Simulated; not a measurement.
# Ti5WC6: further runs on a relaxed guess, part 2 of 3

The task, for Ti5WC6: see whether it has a gap, which orbitals make up the states near it and how charge is shared, tighten the relaxation, test it by its phonons and see how the gap depends on the level of theory.

DFT PBE, scalar-relativistic, plane waves, PAW. Earlier steps stand in the parts before.

## (5) Relaxing to 0.001 eV/Å, on the response runs' mesh and smearing

Contents of input.yaml:

```yaml
crystal:
  lattice:
    - [3.0690641, 0.0, 0.0]
    - [0.0, 3.0690641, 0.0]
    - [0.0, 0.0, 12.9884296]
  atoms:
    - { symbol: Ti, position: [0.0, 0.0, 0.830397] }
    - { symbol: Ti, position: [0.5, 0.5, 0.665626] }
    - { symbol: Ti, position: [0.0, 0.0, 0.5] }
    - { symbol: Ti, position: [0.5, 0.5, 0.334374] }
    - { symbol: Ti, position: [0.0, 0.0, 0.169603] }
    - { symbol: W, position: [0.5, 0.5, 0.0] }
    - { symbol: C, position: [0.0, 0.0, 0.666803] }
    - { symbol: C, position: [0.5, 0.5, 0.5] }
    - { symbol: C, position: [0.0, 0.0, 0.333197] }
    - { symbol: C, position: [0.5, 0.5, 0.165906] }
    - { symbol: C, position: [0.0, 0.0, 0.0] }
    - { symbol: C, position: [0.5, 0.5, 0.834094] }
basis:
  ecutwfc: 420
kpoints:
  mp_grid: { grid: [12, 12, 4] }
hamiltonian:
  xc: pbe
scf:
  occupations: { method: fermi_dirac, width: 0.15 }
output:
  forces: true
  stress: true
  eigenvalues: true
relax:
  adjacent_minimum: "off"
  f_tol: 0.001
  max_steps: 60
  cell: { stress_tol: 0.01 }
```

Started as:

```bash
> dft run input.yaml --threads 4 --pin off --max-ram 8192MiB --backend cpu --events-out ev --progress --plain --runs-dir out
```

The program printed:

```text
Warning: RAYON_NUM_THREADS=4 ignored (pool sized by the plan → 4); use --threads N
band count auto-derived: 63 (N_el = 98.0; filled up to band 49; 61 by the electrons, moments and atoms)
Engine: dft, aarch64-unknown-linux-gnu
Pseudopotentials: kind: paw
Pseudopotential: Ti, paw, valence charge 12, recommended cutoff 420 eV (normal), Ti.paw
Pseudopotential: W, paw, valence charge 14, recommended cutoff 420 eV (normal), W.paw
Pseudopotential: C, paw, valence charge 4, recommended cutoff 420 eV (normal), C.paw
Functional definition: PBE
  parameter kappa = 0.804
  parameter beta = 0.06672455060314922
  exchange = pbe_x(kappa = kappa, mu = beta*pi^2/3)
  correlation = pbe_c(beta = beta)
Crystal: 12 atoms, lattice volume = 122.340 Å³
Basis set: ecut = 420 eV, 2387 PW (Γ), exchange–correlation on 48×48×180 points (8 copies of the dense FFT grid, shifted against one another)
Bands: 63, of which v1, the nominal top of the filled ones, is band 49 counted from 1 (48 counted from 0)
Symmetry: 16 space group operations
Space group: P4/mmm (ITA 123), of the structure as read, at distance tolerance 5.0e-5 Å
k-points: 84 of 576
Non-local potential: Ti, projectors of the file, l = 0: 3, l = 1: 2, l = 2: 3, l = 3: 1
Non-local potential: W, projectors of the file, l = 0: 3, l = 1: 2, l = 2: 2, l = 3: 1
Non-local potential: C, projectors of the file, l = 0: 2, l = 1: 2, l = 2: 1
PAW form: soft (Blöchl's): semilocal exchange-correlation on the pseudo side does not see the compensation charge
PAW one-centre angular grid: Ti, 590 points (default); XC on 64 Gauss nodes
PAW one-centre angular grid: W, 590 points (default); XC on 64 Gauss nodes
PAW one-centre angular grid: C, 110 points (default); XC on 64 Gauss nodes
Initial density: superposition of atomic densities (neutral atoms: chi_scale 0, normalization atom), corrected by the library's trained network
Initial wavefunctions: pseudopotential atomic-orbital guess
Functional: x = pbe(κ = 0.804, μ = 0.2195149727645171), c = pbe(β = 0.06672455060314922)
SCF iter   1: F=—  HF=-24397.374883 eV  |F-HF|=—  |Δ(HF+E_count)|=         —  Δρ=7.04e-3  dr2=6.84e-1  ethr=1.77e-3  ⟨swp⟩=4.0  Hψ=18986  notcnv=0
preconditioner: auto → Kerker (q_TF=auto, 2.629 Å⁻¹)  [metal: Δε(μ)=0.004 eV  Ē_g=7.211 eV  σ=0.150 eV  W_gap=0.01  n_scr=38 (ndim 8)  ℏωp=23.7 eV  f_vac=0.000  D(μ)=3.20/eV (n_scr^D=20)]
SCF iter   2: F=—  HF=-24397.357051 eV  |F-HF|=—  |Δ(HF+E_count)|=   1.78e-2  Δρ=3.94e-3  dr2=3.15e-1  ethr=6.98e-4  ⟨swp⟩=1.0  Hψ=6132  notcnv=0
SCF iter   3: F=—  HF=-24397.344210 eV  |F-HF|=—  |Δ(HF+E_count)|=   1.28e-2  Δρ=9.86e-4  dr2=1.59e-2  ethr=3.21e-4  ⟨swp⟩=1.0  Hψ=5315  notcnv=0
SCF iter   4: F=—  HF=-24397.343311 eV  |F-HF|=—  |Δ(HF+E_count)|=   8.99e-4  Δρ=5.07e-4  dr2=1.44e-3  ethr=1.62e-5  ⟨swp⟩=1.1  Hψ=5330  notcnv=0
SCF iter   5: F=—  HF=-24397.343154 eV  |F-HF|=—  |Δ(HF+E_count)|=   1.57e-4  Δρ=1.52e-4  dr2=5.48e-5  ethr=1.47e-6  ⟨swp⟩=2.0  Hψ=6497  notcnv=0
SCF iter   6: F=—  HF=-24397.343084 eV  |F-HF|=—  |Δ(HF+E_count)|=   7.02e-5  Δρ=4.01e-5  dr2=4.69e-6  ethr=5.59e-8  ⟨swp⟩=2.1  Hψ=7197  notcnv=0
SCF iter   7: F=—  HF=-24397.343084 eV  |F-HF|=—  |Δ(HF+E_count)|=   1.47e-7  Δρ=8.43e-6  dr2=2.12e-7  ethr=4.79e-9  ⟨swp⟩=1.4  Hψ=5530  notcnv=0
SCF iter   8: F=-24397.343084 eV  HF=-24397.343084 eV  |F-HF|=8.61e-9  |Δ(HF+E_count)|=   1.24e-8  Δρ=2.36e-6  dr2=1.07e-8  ethr=1.02e-10  ⟨swp⟩=6.4  Hψ=18315  notcnv=0
SCF 1 converged in 8 iterations: F = -24397.343084 eV  dr2 = 1.07e-8
relax step   1: F+E_penalty+E_count = -24397.34308375 eV  Δ(F+E_penalty+E_count) = +0.000e0 eV  max|allowed force component| = 3.121e-2 eV/Å  Δτ_max = 0.0000 Å  P = +0.168 GPa  Ω = 122.340 Å³  (8 SCF iters, dr2 threshold 1.00e-7 eV, accepted)
Crystal: 12 atoms, lattice volume = 122.413 Å³
Initial density: handed on by an earlier stage of this run
Initial wavefunctions: those handed on with the density
iter 1 solved again at ethr=3.04e-6 eV; its pass at ethr=3.10e-3 eV (dr2=2.98e-3 eV) is discarded
SCF iter   1: F=—  HF=-24397.343361 eV  |F-HF|=—  |Δ(HF+E_count)|=         —  Δρ=4.12e-4  dr2=2.89e-3  ethr=3.04e-6  ⟨swp⟩=1.0  Hψ=18878  notcnv=0
preconditioner: auto → Kerker (q_TF=auto, 2.629 Å⁻¹)  [metal: Δε(μ)=0.002 eV  Ē_g=7.214 eV  σ=0.150 eV  W_gap=0.00  n_scr=38 (ndim 8)  ℏωp=23.7 eV  f_vac=0.000  D(μ)=3.30/eV (n_scr^D=20)]
SCF iter   2: F=—  HF=-24397.343302 eV  |F-HF|=—  |Δ(HF+E_count)|=   5.84e-5  Δρ=2.40e-4  dr2=1.44e-3  ethr=2.95e-6  ⟨swp⟩=1.0  Hψ=5292  notcnv=0
SCF iter   3: F=—  HF=-24397.343240 eV  |F-HF|=—  |Δ(HF+E_count)|=   6.19e-5  Δρ=5.91e-5  dr2=4.88e-5  ethr=1.47e-6  ⟨swp⟩=1.0  Hψ=5297  notcnv=0
SCF iter   4: F=—  HF=-24397.343154 eV  |F-HF|=—  |Δ(HF+E_count)|=   8.63e-5  Δρ=2.03e-5  dr2=4.24e-6  ethr=4.98e-8  ⟨swp⟩=1.5  Hψ=5451  notcnv=0
iter 5 did not close the SCF: its close was put off for the readings that it lacked (scf_convergence_deferred on its scf_iter line)
SCF iter   5: F=-24397.343154 eV  HF=-24397.343154 eV  |F-HF|=5.97e-8  |Δ(HF+E_count)|=   3.20e-7  Δρ=6.99e-6  dr2=9.00e-8  ethr=4.32e-9  ⟨swp⟩=1.8  Hψ=5667  notcnv=0
SCF iter   6: F=-24397.343154 eV  HF=-24397.343154 eV  |F-HF|=8.43e-9  |Δ(HF+E_count)|=   1.09e-8  Δρ=2.50e-6  dr2=1.17e-8  ethr=9.18e-11  ⟨swp⟩=2.8  Hψ=18302  notcnv=0
SCF 2 converged in 6 iterations: F = -24397.343154 eV  dr2 = 1.17e-8
relax step   2: F+E_penalty+E_count = -24397.34315366 eV  Δ(F+E_penalty+E_count) = -6.991e-5 eV  max|allowed force component| = 1.536e-2 eV/Å  Δτ_max = 0.0013 Å  P = +0.003 GPa  Ω = 122.413 Å³  energy of the carried Pulay correction = -1.293e-4 eV  (6 SCF iters, dr2 threshold 2.06e-7 eV, accepted)
Crystal: 12 atoms, lattice volume = 122.407 Å³
iter 1 solved again at ethr=9.68e-7 eV; its pass at ethr=3.10e-3 eV (dr2=9.49e-4 eV) is discarded
SCF iter   1: F=—  HF=-24397.343328 eV  |F-HF|=—  |Δ(HF+E_count)|=         —  Δρ=2.49e-4  dr2=9.13e-4  ethr=9.68e-7  ⟨swp⟩=1.1  Hψ=18846  notcnv=0
preconditioner: auto → Kerker (q_TF=auto, 2.629 Å⁻¹)  [metal: Δε(μ)=0.002 eV  Ē_g=7.216 eV  σ=0.150 eV  W_gap=0.00  n_scr=38 (ndim 8)  ℏωp=23.7 eV  f_vac=0.000  D(μ)=3.30/eV (n_scr^D=20)]
SCF iter   2: F=—  HF=-24397.343312 eV  |F-HF|=—  |Δ(HF+E_count)|=   1.58e-5  Δρ=1.48e-4  dr2=4.65e-4  ethr=9.32e-7  ⟨swp⟩=1.0  Hψ=5292  notcnv=0
SCF iter   3: F=—  HF=-24397.343289 eV  |F-HF|=—  |Δ(HF+E_count)|=   2.24e-5  Δρ=3.95e-5  dr2=1.31e-5  ethr=4.75e-7  ⟨swp⟩=1.1  Hψ=5304  notcnv=0
SCF iter   4: F=—  HF=-24397.343212 eV  |F-HF|=—  |Δ(HF+E_count)|=   7.76e-5  Δρ=1.04e-5  dr2=1.03e-6  ethr=1.34e-8  ⟨swp⟩=2.3  Hψ=7180  notcnv=0
SCF iter   5: F=—  HF=-24397.343212 eV  |F-HF|=—  |Δ(HF+E_count)|=   5.98e-8  Δρ=3.77e-6  dr2=2.02e-8  ethr=1.05e-9  ⟨swp⟩=1.9  Hψ=6183  notcnv=0
SCF iter   6: F=-24397.343212 eV  HF=-24397.343212 eV  |F-HF|=6.84e-10  |Δ(HF+E_count)|=   3.47e-9  Δρ=9.75e-7  dr2=1.36e-9  ethr=2.03e-11  ⟨swp⟩=5.0  Hψ=16709  notcnv=0
the search or the solves at the SCF's close seem to have found levels that the self-consistency loop had missed (the run counts 1). By its estimate they hold 1.18e-11 electrons. The energies and the density leave them out; if the run goes on with those levels, later outputs use occupations computed again with them
SCF 3 converged in 6 iterations: F = -24397.343212 eV  dr2 = 1.36e-9
relax step   3: F+E_penalty+E_count = -24397.34321167 eV  Δ(F+E_penalty+E_count) = -5.800e-5 eV  max|allowed force component| = 1.529e-3 eV/Å  Δτ_max = 0.0012 Å  P = +0.013 GPa  Ω = 122.407 Å³  energy of the carried Pulay correction = -1.188e-4 eV  (6 SCF iters, dr2 threshold 1.99e-8 eV, accepted)
Crystal: 12 atoms, lattice volume = 122.414 Å³
iter 1 solved again at ethr=5.92e-9 eV; its pass at ethr=3.10e-3 eV (dr2=5.80e-6 eV) is discarded
SCF iter   1: F=—  HF=-24397.343272 eV  |F-HF|=—  |Δ(HF+E_count)|=         —  Δρ=2.38e-5  dr2=5.73e-6  ethr=5.92e-9  ⟨swp⟩=1.0  Hψ=18858  notcnv=0
preconditioner: auto → Kerker (q_TF=auto, 2.629 Å⁻¹)  [metal: Δε(μ)=0.006 eV  Ē_g=7.214 eV  σ=0.150 eV  W_gap=0.01  n_scr=38 (ndim 8)  ℏωp=23.7 eV  f_vac=0.000  D(μ)=3.29/eV (n_scr^D=20)]
SCF iter   2: F=—  HF=-24397.343201 eV  |F-HF|=—  |Δ(HF+E_count)|=   7.14e-5  Δρ=1.41e-5  dr2=2.72e-6  ethr=5.85e-9  ⟨swp⟩=2.1  Hψ=6441  notcnv=0
SCF iter   3: F=—  HF=-24397.343201 eV  |F-HF|=—  |Δ(HF+E_count)|=   1.40e-7  Δρ=5.75e-6  dr2=1.46e-7  ethr=2.78e-9  ⟨swp⟩=1.1  Hψ=5302  notcnv=0
SCF iter   4: F=—  HF=-24397.343201 eV  |F-HF|=—  |Δ(HF+E_count)|=   7.77e-9  Δρ=2.62e-6  dr2=3.96e-8  ethr=1.49e-10  ⟨swp⟩=2.0  Hψ=6937  notcnv=0
SCF iter   5: F=—  HF=-24397.343201 eV  |F-HF|=—  |Δ(HF+E_count)|=   2.94e-9  Δρ=6.92e-7  dr2=3.54e-9  ethr=4.04e-11  ⟨swp⟩=2.0  Hψ=5838  notcnv=0
SCF iter   6: F=-24397.343201 eV  HF=-24397.343201 eV  |F-HF|=6.55e-11  |Δ(HF+E_count)|=  3.49e-10  Δρ=1.94e-7  dr2=9.67e-11  ethr=3.01e-12  ⟨swp⟩=3.8  Hψ=13905  notcnv=0
SCF 4 converged in 6 iterations: F = -24397.343201 eV  dr2 = 9.67e-11
relax step   4: F+E_penalty+E_count = -24397.34320050 eV  Δ(F+E_penalty+E_count) = +1.116e-5 eV  max|allowed force component| = 8.299e-4 eV/Å  Δτ_max = 0.0000 Å  P = -0.002 GPa  Ω = 122.414 Å³  energy of the carried Pulay correction = -1.308e-4 eV  (6 SCF iters, dr2 threshold 2.95e-9 eV, accepted)
Initial wavefunctions: pseudopotential atomic-orbital guess (no wavefunctions were taken with the density)
iter 1 solved again at ethr=3.78e-8 eV; its pass at ethr=3.10e-3 eV (dr2=3.70e-5 eV) is discarded
SCF iter   1: F=—  HF=-24397.343382 eV  |F-HF|=—  |Δ(HF+E_count)|=         —  Δρ=5.44e-6  dr2=1.42e-8  ethr=3.78e-8  ⟨swp⟩=3.6  Hψ=32747  notcnv=0
preconditioner: auto → Kerker (q_TF=auto, 2.629 Å⁻¹)  [metal: Δε(μ)=0.006 eV  Ē_g=7.215 eV  σ=0.150 eV  W_gap=0.01  n_scr=38 (ndim 8)  ℏωp=23.7 eV  f_vac=0.000  D(μ)=3.29/eV (n_scr^D=20)]
SCF iter   2: F=—  HF=-24397.343307 eV  |F-HF|=—  |Δ(HF+E_count)|=   7.40e-5  Δρ=2.96e-6  dr2=3.23e-9  ethr=1.45e-11  ⟨swp⟩=3.1  Hψ=11678  notcnv=0
SCF iter   3: F=—  HF=-24397.343307 eV  |F-HF|=—  |Δ(HF+E_count)|=   1.96e-9  Δρ=1.99e-6  dr2=1.11e-9  ethr=3.29e-12  ⟨swp⟩=1.6  Hψ=5464  notcnv=0
SCF iter   4: F=—  HF=-24397.343307 eV  |F-HF|=—  |Δ(HF+E_count)|=   1.91e-9  Δρ=1.54e-7  dr2=1.46e-11  ethr=1.13e-12  ⟨swp⟩=2.0  Hψ=7664  notcnv=0
SCF iter   5: F=—  HF=-24397.343307 eV  |F-HF|=—  |Δ(HF+E_count)|=    0.00e0  Δρ=9.43e-8  dr2=8.09e-12  ethr=1.00e-12  ⟨swp⟩=1.0  Hψ=5292  notcnv=0
iter 6 did not close the SCF: its close was put off for the readings that it lacked (scf_convergence_deferred on its scf_iter line)
SCF iter   6: F=-24397.343307 eV  HF=-24397.343307 eV  |F-HF|=3.64e-12  |Δ(HF+E_count)|=    0.00e0  Δρ=1.76e-8  dr2=1.03e-12  ethr=1.00e-12  ⟨swp⟩=1.0  Hψ=5292  notcnv=0
iter 7 did not close the SCF: its close was put off for the readings that it lacked (scf_convergence_deferred on its scf_iter line)
SCF iter   7: F=-24397.343307 eV  HF=-24397.343307 eV  |F-HF|=0.00e0  |Δ(HF+E_count)|=    0.00e0  Δρ=7.47e-9  dr2=1.19e-13  ethr=1.00e-12  ⟨swp⟩=1.0  Hψ=5292  notcnv=0
iter 8 did not close the SCF: its close was put off for the readings that it lacked (scf_convergence_deferred on its scf_iter line)
SCF iter   8: F=-24397.343307 eV  HF=-24397.343307 eV  |F-HF|=7.28e-12  |Δ(HF+E_count)|=  7.28e-12  Δρ=2.05e-9  dr2=1.09e-14  ethr=1.00e-12  ⟨swp⟩=1.0  Hψ=5292  notcnv=0
iter 9 did not close the SCF: its close was put off for the readings that it lacked (scf_convergence_deferred on its scf_iter line)
SCF iter   9: F=-24397.343307 eV  HF=-24397.343307 eV  |F-HF|=0.00e0  |Δ(HF+E_count)|=    0.00e0  Δρ=6.48e-10  dr2=4.25e-16  ethr=1.00e-12  ⟨swp⟩=1.0  Hψ=5292  notcnv=0
SCF iter  10: F=-24397.343307 eV  HF=-24397.343307 eV  |F-HF|=3.64e-12  |Δ(HF+E_count)|=  1.09e-11  Δρ=2.40e-10  dr2=9.06e-17  ethr=1.00e-12  ⟨swp⟩=2.0  Hψ=12112  notcnv=0
SCF 5 converged in 10 iterations: F = -24397.343307 eV  dr2 = 9.06e-17
relax step   5: F+E_penalty+E_count = -24397.34330749 eV  Δ(F+E_penalty+E_count) = -1.070e-4 eV  max|allowed force component| = 8.344e-4 eV/Å  Δτ_max = 0.0000 Å  P = -0.001 GPa  Ω = 122.414 Å³  stress off target by 3.31e-3 GPa  SCF on the basis re-selected at this cell (its energy is not comparable with the rows above)  (10 SCF iters)
basis re-selected at this cell: Δ(F+E_penalty+E_count) = -1.070e-4 eV, ΔP = +0.001 GPa vs the last step (what re-selecting the basis moved, of the pressure what is left beyond the Pulay correction that the steps carried, after the strain that the cell walked since its last selection, with what the two solves' SCF thresholds leave and, on support functions, any second-order correction that the steps lacked; it is no measure of the basis error at this ecutwfc). This SCF's stress stands 3.31e-3 GPa from its target on what of the cell is left free (relax.cell.stress_tol is 1.00e-2 GPa) and its largest allowed force component is 8.34e-4 eV/Å (relax.f_tol is 1.00e-3 eV/Å): within both
SCF converged after 10 iterations
Free energy (F): -24397.343307 eV
Harris-Foulkes:  -24397.343307 eV  (|F-HF|=3.64e-12)
Internal energy: -24397.098993 eV  (E = F + TS)
E sigma→0 (E₀):  -24397.221150 eV
Entropy (-TS):   -0.244315 eV (-20.360 meV/atom)
Fermi energy:    16.138636 eV
--- Per-component energies (eV) ---
  E_band       = -621.648595
  E_kinetic    = 2353.223849
  E_local      = -4565.134537  (includes V_loc(G=0)·N_el)
  E_nonlocal   = 185.841379
  E_hartree    = 1816.223925
  E_xc         = -1053.270832
  E_vxc        = -1220.453782  (∫ρ·V_xc dr)
  E_paw        = -14387.589486  (= ΣΔE_a)
  E_vpaw       = -1007.574049  (= ΣTr[D̂ρ^β])
  E_aug_tail   = 0.000695  (compensation charges beyond the density's cutoff)
  E_ewald      = -8746.393986
  E_smearing   = -0.244315  (= −TS)
  E_closure    = 0.000000  (closes the sum)
  Σ components = -24397.343307   (vs F -24397.343307, Δ=0.00e0)
--- Forces (eV/Å), atoms counted from 1 ---
  atom   1  Ti     0.00000000    -0.00000000     0.00031182
  atom   2  Ti    -0.00000000    -0.00000000    -0.00010087
  atom   3  Ti    -0.00000000    -0.00000000     0.00000000
  atom   4  Ti     0.00000000     0.00000000     0.00010087
  atom   5  Ti    -0.00000000     0.00000000    -0.00031182
  atom   6  W      0.00000000     0.00000000     0.00000000
  atom   7  C     -0.00000000     0.00000000     0.00007970
  atom   8  C      0.00000000     0.00000000     0.00000000
  atom   9  C      0.00000000    -0.00000000    -0.00007970
  atom  10  C      0.00000000    -0.00000000     0.00083443
  atom  11  C      0.00000000     0.00000000     0.00000000
  atom  12  C     -0.00000000     0.00000000    -0.00083443
  max |Σ_I F_I| component: 2.17e-19 eV/Å
--- Stress (GPa, compression-positive) ---
       -0.003307       0.000000       0.000000
        0.000000      -0.003307      -0.000000
        0.000000      -0.000000       0.003044
  P = ⅓ Tr σ = -0.0012 GPa (-0.012 kbar)
--- Band table (eV; the first three rows and the last of 84) ---
  k-point 0: bands = ["-59.0135", "-40.8341", "-40.8340", "-40.5697", "-40.5539", "-40.4763", "-23.2274", "-23.1746", "-23.1746", "-17.2078", "-17.2019", "-17.0108", "-17.0108", "-17.0101", "-17.0101", "-16.9540", "-16.8289", "-16.7565", "-16.7565", "-16.7182", "-16.7182", "-16.6584", "-16.6228", "-16.6228", "2.0234", "3.8216", "4.0813", "4.6099", "5.3899", "5.7452", "11.1599", "11.2969", "11.7513", "12.4198", "13.1927", "13.4827", "14.1956", "14.1956", "14.3865", "14.3865", "14.4723", "14.5970", "15.3805", "15.5737", "15.5737", "15.5823", "15.5823", "15.7934", "15.7934", "15.8238", "16.2699", "16.3813", "16.3813", "16.5116", "17.0528", "17.0528", "17.1377", "17.3948", "17.6836", "17.6924", "18.0618", "18.2930", "18.6049"]
  k-point 1: bands = ["-59.0135", "-40.8342", "-40.8340", "-40.5697", "-40.5539", "-40.4763", "-23.2274", "-23.1746", "-23.1746", "-17.2106", "-17.1988", "-17.0109", "-17.0109", "-17.0100", "-17.0100", "-16.9547", "-16.8283", "-16.7565", "-16.7565", "-16.7182", "-16.7182", "-16.6585", "-16.6228", "-16.6228", "2.0258", "3.7577", "4.1348", "4.6745", "5.3050", "5.7693", "11.2133", "11.3363", "11.7514", "12.3853", "12.6833", "14.1907", "14.1944", "14.1944", "14.3854", "14.3854", "14.4127", "14.7041", "15.2705", "15.5441", "15.5441", "15.6798", "15.6798", "15.7829", "15.7829", "15.9097", "16.1967", "16.2150", "16.2150", "16.2699", "16.4881", "17.2657", "17.2657", "17.6379", "17.7567", "18.0258", "18.3008", "18.3149", "18.3831"]
  k-point 2: bands = ["-59.0135", "-40.8342", "-40.8340", "-40.5697", "-40.5539", "-40.4763", "-23.2274", "-23.1746", "-23.1746", "-17.2125", "-17.1967", "-17.0110", "-17.0110", "-17.0099", "-17.0099", "-16.9555", "-16.8276", "-16.7565", "-16.7565", "-16.7182", "-16.7182", "-16.6587", "-16.6228", "-16.6228", "2.0282", "3.7105", "4.1690", "4.7610", "5.2062", "5.7879", "11.2795", "11.3771", "11.7514", "12.3672", "12.3987", "14.1933", "14.1933", "14.3793", "14.3845", "14.3845", "14.8075", "15.0571", "15.1545", "15.2544", "15.5426", "15.5426", "15.7714", "15.7714", "15.7912", "15.7912", "15.9832", "16.0407", "16.0407", "16.2700", "16.4605", "17.5061", "17.5061", "17.6202", "17.7997", "17.9864", "18.1085", "18.1085", "18.3341"]
  k-point 83: bands = ["-58.9853", "-40.7839", "-40.7838", "-40.5089", "-40.5089", "-40.4448", "-23.4633", "-23.4633", "-23.1611", "-17.2381", "-17.2381", "-17.2343", "-17.2343", "-17.1187", "-17.1143", "-16.9945", "-16.9945", "-16.9219", "-16.9219", "-16.8140", "-16.8101", "-16.8002", "-16.8002", "-16.7457", "3.6729", "5.1411", "5.7590", "5.9746", "6.2973", "6.3099", "11.3389", "11.3389", "11.5001", "11.5001", "12.1601", "12.5850", "12.5850", "12.6161", "12.6338", "12.6338", "13.2461", "13.2461", "13.7489", "13.7489", "14.3968", "14.6100", "14.6657", "14.8940", "15.8457", "15.8457", "16.4089", "16.4089", "18.3254", "18.3254", "18.5131", "18.5131", "18.8063", "19.1566", "19.1585", "19.1753", "19.1870", "19.2135", "19.2226"]
--- Relaxed structure (4 steps of the walk, 4 accepted, 1 SCFs on fresh bases) ---
  F+E_penalty+E_count = -24397.34330749 eV   max|allowed force component| = 8.344e-4 eV/Å   (the final SCF, on the basis selected at the relaxed cell)
  cell:  # Å, volume = 122.4136 Å³
    - [3.070529904576711, 9.48812634584166e-35, 2.708767050891266e-33]
    - [9.48812634584166e-35, 3.070529904576711, 4.799875680837545e-34]
    - [1.1589608849345267e-32, 2.0313308988662222e-33, 12.983834893203284]
  atoms:
    - { symbol: Ti, position: [-1.1000142569299374e-34, -1.0686887033251525e-36, 0.8305831669229601] }
    - { symbol: Ti, position: [0.49999999999999994, 0.49999999999999994, 0.6657769793858364] }
    - { symbol: Ti, position: [-9.022833074160401e-35, 2.479217353267747e-37, 0.5] }
    - { symbol: Ti, position: [0.49999999999999994, 0.49999999999999994, 0.33422302061416354] }
    - { symbol: Ti, position: [-8.597879101306824e-35, -5.784308527143831e-37, 0.16941683307703992] }
    - { symbol: W, position: [0.49999999999999994, 0.49999999999999994, 2.173814113381601e-23] }
    - { symbol: C, position: [-5.576503512910002e-36, 1.5695592320165347e-37, 0.6667987680739481] }
    - { symbol: C, position: [0.49999999999999994, 0.49999999999999994, 0.5] }
    - { symbol: C, position: [-6.066761363520964e-36, 1.5695592320165347e-37, 0.333201231926052] }
    - { symbol: C, position: [0.49999999999999994, 0.49999999999999994, 0.16594589712387595] }
    - { symbol: C, position: [2.0158712195091856e-34, 2.0985972446389927e-38, 2.173814113381601e-23] }
    - { symbol: C, position: [0.49999999999999994, 0.49999999999999994, 0.8340541028761241] }
```

Wall time 58 s (4 threads of Arm Neoverse V1, shared host); peak memory 0.88 GiB.

Relaxation path:

| step | energy from step 1 (eV/cell) | largest force component (eV/Å) | pressure (GPa) | volume (Å³) |
| --- | --- | --- | --- | --- |
| 1 | 0.0000 | 0.0312 | 0.17 | 122.34 |
| 2 | -0.0001 | 0.0154 | 0.00 | 122.41 |
| 3 | -0.0001 | 0.0015 | 0.01 | 122.41 |
| 4 | -0.0001 | 0.0008 | 0.00 | 122.41 |
| 5 | -0.0002 | 0.0008 | 0.00 | 122.41 |

Step 1 is the start. Step 5 repeats the geometry before it on a plane-wave basis chosen anew for that cell, so its energy need not be comparable with the rows above.

|  | before | after | change |
| --- | --- | --- | --- |
| a (Å) | 3.069 | 3.071 | 0.0 % |
| b (Å) | 3.069 | 3.071 | 0.0 % |
| c (Å) | 12.988 | 12.984 | 0.0 % |
| volume (Å³/atom) | 10.20 | 10.20 | +0.1 % |
| shortest distance (Å) | 2.125 | 2.127 | +0.1 % |
| space group (0.01 Å) | P4/mmm | P4/mmm | same |

The run keeps the 16 symmetry operations of the start, so it could not have lowered the symmetry.

(Part 2 of 3 ends here.)
